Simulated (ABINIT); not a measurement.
A run of ABINIT 10.8.3 (patched build) is set up as follows.

Contents of run.abi:

```
pp_dirpath "./"
pseudos "Be.upf, B.upf"

acell 3*1.0
rprim
     0.0000000000     3.7164046929     3.7164046929
     3.7164046929     0.0000000000     3.7164046929
     3.7164046929     3.7164046929     0.0000000000
ntypat 2
znucl 4 5
natom 2
typat 1 2
xred
     0.0000000000     0.0000000000     0.0000000000
     0.2500000000     0.2500000000     0.2500000000

ecut 44.0

kptopt 1
ngkpt 9 9 9
nshiftk 1
shiftk 0.0 0.0 0.0

ixc 11
vdw_xc 5

nband 8
occopt 3
tsmear 0.00183747

nstep 100
tolvrs 1.0e-10

iomode 3
prtwf 0
prtden 0
prteig 0
prtebands 0
enunit 1
```

Potentials or basis: PseudoDojo NC SR PBE v0.4.1 standard.

Run with:

```bash
$ abinit run.abi > log 2>&1
```

(1) Estimate the pressure.

(2) Predict the band gap on the k mesh.

Results:

(1) 59.8 GPa.

(2) none (metal or under the smearing width).

Caveat: the pressure on the cell as given is tens of GPa; pairwise dispersion overbinds metals, which lowers pressure and volume.

The PBE+D2 single point behind this (2 atoms in its input) took 12 s (wall time) on one thread of Intel Xeon Platinum 8259CL (Skylake/Cascade Lake). The host was shared with other jobs, which can slow a run.
